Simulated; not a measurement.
# 3 H2 + 3 CH3CH2OH in a periodic box: molecular dynamics, part 3 of 3

Aim: see how the packed molecules move, order and perhaps react. The start is relaxed first. Runs: 280 steps of 0.5 fs under a Langevin thermostat at 1000 K; 330 steps of 0.5 fs under a Langevin thermostat and barostat at 1000 K and 10 GPa. The molecules were packed at random to 0.629 g/cm³.

DFT PBE, plane waves, PAW, scalar-relativistic, no spin polarisation. Earlier steps stand in the parts before.

### Step 11. Frames from the trajectory

Positions (Å) and forces (eV/Å):

```xyz
33
Lattice="6.677 0.000 0.000 0.000 6.677 0.000 0.000 0.000 6.677" Properties=species:S:1:pos:R:3:forces:R:3 pbc="T T T" time_fs=55.0 T=964 dE=1.4287
H    -2.390    3.269   -1.614    1.719    0.732   -0.905
H    -2.897    3.025   -1.198   -1.427   -0.594    1.286
H    -0.216    2.377    5.619    0.074    0.325   -0.086
H    -0.517    1.744    5.846   -0.227   -0.321    0.187
H     2.051    8.341    5.075   -0.206    0.350    0.286
H     1.768    9.025    5.255    0.161   -0.397    0.006
C     2.230    1.254    2.351    2.233   -2.422    1.139
C     3.616    1.786    2.915   -2.228    0.155   -1.607
O     3.463    3.208    2.767    0.164   -0.796    1.391
H     3.719    3.571    3.611    0.209    0.817    0.689
H     3.453    1.369    3.897    0.836    0.590    1.154
H     4.607    1.527    2.537   -0.620   -0.226   -0.298
H     2.425    0.127    2.116   -0.747    1.362    1.263
H     1.512    1.554    3.202    0.562   -0.640   -1.768
H     1.974    1.532    1.365   -0.549    1.315   -1.094
C     1.309    4.949   -0.638   -1.309   -1.979    1.650
C     1.643    4.559    0.751    0.720   -1.411    0.267
O     2.993    4.740    0.921    1.387    0.965    0.688
H     3.180    4.175    1.731    0.530    0.423   -0.788
H     1.015    5.012    1.519   -0.299    0.903    0.075
H     1.556    3.522    0.985   -1.182   -1.528   -0.384
H     0.371    4.375   -0.730   -0.605    1.498   -0.796
H     1.513    5.976   -0.576   -1.025    2.147   -0.858
H     1.979    4.555   -1.345    1.254   -0.864   -0.950
C     6.239    6.167    3.608    1.484    1.163    2.862
C     5.237    5.643    2.631   -2.122   -0.969    1.113
O     4.707    6.501    1.658    1.732    0.415   -2.576
H     4.821    6.223    0.696   -0.052   -0.172    1.871
H     5.590    4.684    2.331    0.429   -0.862   -1.292
H     4.238    5.325    3.129    1.495    0.490    0.421
H     6.863    5.375    4.239   -2.092    1.107   -1.305
H     7.127    6.751    3.278   -0.877   -0.348   -0.848
H     5.761    6.918    4.352    0.578   -1.229   -0.790
33
Lattice="5.997 0.000 0.000 0.000 5.997 0.000 0.000 0.000 5.997" Properties=species:S:1:pos:R:3:forces:R:3 pbc="T T T" time_fs=110.0 T=1206 dE=4.7712
H    -1.308    2.414    0.350   -0.079   -0.074    0.244
H    -1.841    2.657   -0.095   -0.810    0.285   -0.361
H    -0.248    1.473    5.952   -1.232    0.386   -1.280
H     0.342    1.357    6.307    1.798   -0.272    0.736
H     1.628    8.223    4.607    0.108   -1.129    1.698
H     2.152    7.952    5.128   -0.847    0.023   -0.447
C     1.787    1.063    2.553   -2.737    0.171   -2.677
C     3.105    1.509    3.093    0.235   -0.577    0.146
O     2.869    2.874    3.180    1.151    2.240    0.513
H     1.989    2.926    3.606    0.412    0.704   -0.293
H     3.542    0.951    3.996   -0.620    1.014   -0.580
H     3.819    1.462    2.230    0.076   -0.658    0.751
H     1.640   -0.014    2.383    0.255    0.651   -0.153
H     0.546    1.473    2.925    3.693   -0.728   -0.408
H     1.972    1.617    1.517   -1.377   -1.549    1.429
C     0.607    4.444   -0.498   -1.012    3.001    1.778
C     1.286    3.860    0.620    1.048   -3.951    1.571
O     2.512    4.451    0.733    1.244    1.718    0.423
H     2.931    4.029    1.515   -0.237   -0.038   -0.440
H     0.809    3.662    1.581   -0.622    0.675    0.062
H     1.630    2.836    0.425   -1.025   -0.235   -0.362
H    -0.477    4.141   -0.666    2.114   -0.052    0.285
H     0.650    5.591   -0.168   -0.219   -1.664   -0.891
H     1.409    4.514   -1.216   -0.376   -0.418   -1.323
C     5.504    4.867    3.253    0.865   -1.136   -0.716
C     4.522    4.997    2.197   -0.750    1.315   -1.140
O     4.763    5.964    1.175    0.388    0.532   -0.198
H     5.302    5.561    0.432   -0.800    0.366    1.289
H     4.466    4.113    1.646    0.255   -2.033   -0.406
H     3.501    5.154    2.561    0.419    0.258    0.398
H     5.169    3.990    3.821    0.424   -0.898   -1.231
H     6.573    4.817    2.806   -2.015   -0.105    1.438
H     5.384    5.464    4.111    0.274    2.182    0.143
33
Lattice="5.767 0.000 0.000 0.000 5.767 0.000 0.000 0.000 5.767" Properties=species:S:1:pos:R:3:forces:R:3 pbc="T T T" time_fs=165.0 T=1513 dE=5.1865
H    -2.174    1.828    0.194    0.048    0.173    0.129
H    -1.596    1.743    0.660   -0.314   -0.031   -0.150
H    -0.601    1.204    4.605    0.128    0.869    0.280
H    -0.522    0.645    5.090    0.046    0.677    0.295
H     2.091    6.522    5.087   -0.605   -1.430    2.934
H     1.859    6.207    5.863    1.133    0.699   -2.275
C     1.663    0.838    3.229   -3.478    3.430   -1.598
C     2.748    1.816    3.052    1.865   -0.710    3.686
O     2.443    2.978    3.828    1.393    0.407    0.113
H     3.002    3.674    3.415   -0.459   -0.283    0.343
H     3.728    1.380    3.355   -0.052    0.265    0.112
H     2.932    2.274    2.173    0.423   -0.064   -3.550
H     1.692   -0.160    3.448    1.071   -2.432   -0.127
H     0.945    1.200    4.036    0.792    0.009   -0.947
H     1.003    1.070    2.315    0.578   -0.851    1.142
C     0.463    3.491   -0.289    0.323    0.943    1.122
C     1.329    2.994    0.915   -3.944   -0.865   -3.567
O     2.443    3.689    1.084    1.900    1.060    1.389
H     2.608    4.229    0.328    0.316    0.559   -1.119
H     0.595    3.154    1.676   -0.163   -0.176    1.616
H     1.396    1.925    0.710    0.597    0.278    0.627
H    -0.381    2.856   -0.241   -1.368   -0.429    0.202
H     0.156    4.549    0.018    0.443   -1.639   -1.523
H     0.803    3.322   -1.319    0.432    0.347    1.008
C     5.020    4.873    3.320    2.491    0.363   -2.534
C     4.533    4.979    1.890   -0.063    1.925   -0.270
O     5.306    5.795    0.908   -0.457    0.527    2.409
H     6.207    5.957    1.245   -0.210   -0.196    0.196
H     4.562    4.079    1.367   -0.654   -1.874   -0.367
H     3.494    5.415    1.938    1.110   -0.313   -0.513
H     4.698    3.911    3.668   -1.263   -0.081    1.041
H     6.149    4.488    3.361   -2.139    1.632   -0.402
H     4.853    5.931    3.713    0.078   -2.790    0.297
```

Reading of run 2. Against a set 1000 K the second half averages 1319 K, going from 1027 to 1513 K over that half. The conserved energy strays from its start by at most 0.72 meV/atom, 0.5 % of the mean kinetic energy, so a step of 0.5 fs is short enough over this time. Over the second half H atoms stand 1.3 Å (root mean square) from where they began, and the farthest move is 3.2 Å. The volume changes by -49.7 % from first to last step, and is still moving at the end, so it is no equilibrium value.

### Step 12. Outcome

This closing draws on all 3 parts. Changes of volume or cell count from the first structure of part 1.

| quantity | value |
| --- | --- |
| relaxation of the start | 14 moves, 1.406 eV lower |
| run 1: length | 280 steps of 0.5 fs |
| run 1: temperature, first and last step | 970 and 887 K |
| run 1: temperature, second half | mean 901 K, from 727 to 1175 K |
| run 1: potential energy, second half | +88 meV/atom from this run's first step |
| run 1: mean square displacement, second half | H 2.2, O 0.476, C 0.230 Å² |
| run 2: length | 330 steps of 0.5 fs |
| run 2: temperature, first and last step | 970 and 1513 K |
| run 2: temperature, second half | mean 1319 K, from 876 to 1641 K |
| run 2: potential energy, second half | +135 meV/atom from this run's first step |
| run 2: largest change of the conserved energy | 0.72 meV/atom |
| run 2: volume, first and last step | 11.55 and 5.81 Å³/atom |
| run 2: mean square displacement, second half | H 1.8, O 0.865, C 0.676 Å² |

In words: Mean temperatures of the second halves: 901 K, 1319 K. In the last run: the volume changes by -49.7 % from first to last step, and is still moving at the end, so it is no equilibrium value. Averages from a run of 165 fs with 33 atoms are rough. The nuclei move classically, without zero-point motion, which matters most for hydrogen. The settings are cheap ones for dynamics (low accuracy level or one k-point).

Wall-clock times with 33 atoms in the input: PBE relaxation, 41 s; PBE dynamics run (2 runs), 8.7 to 10 min each. They ran on one thread of Arm Neoverse V1. Launch command: `dft run input.yaml --threads 1 --pin off --max-ram 3072MiB --backend cpu --events-out ev --progress --plain --runs-dir out`. Each time covers all that its run computed. The hosts were shared, and the program was a development build.
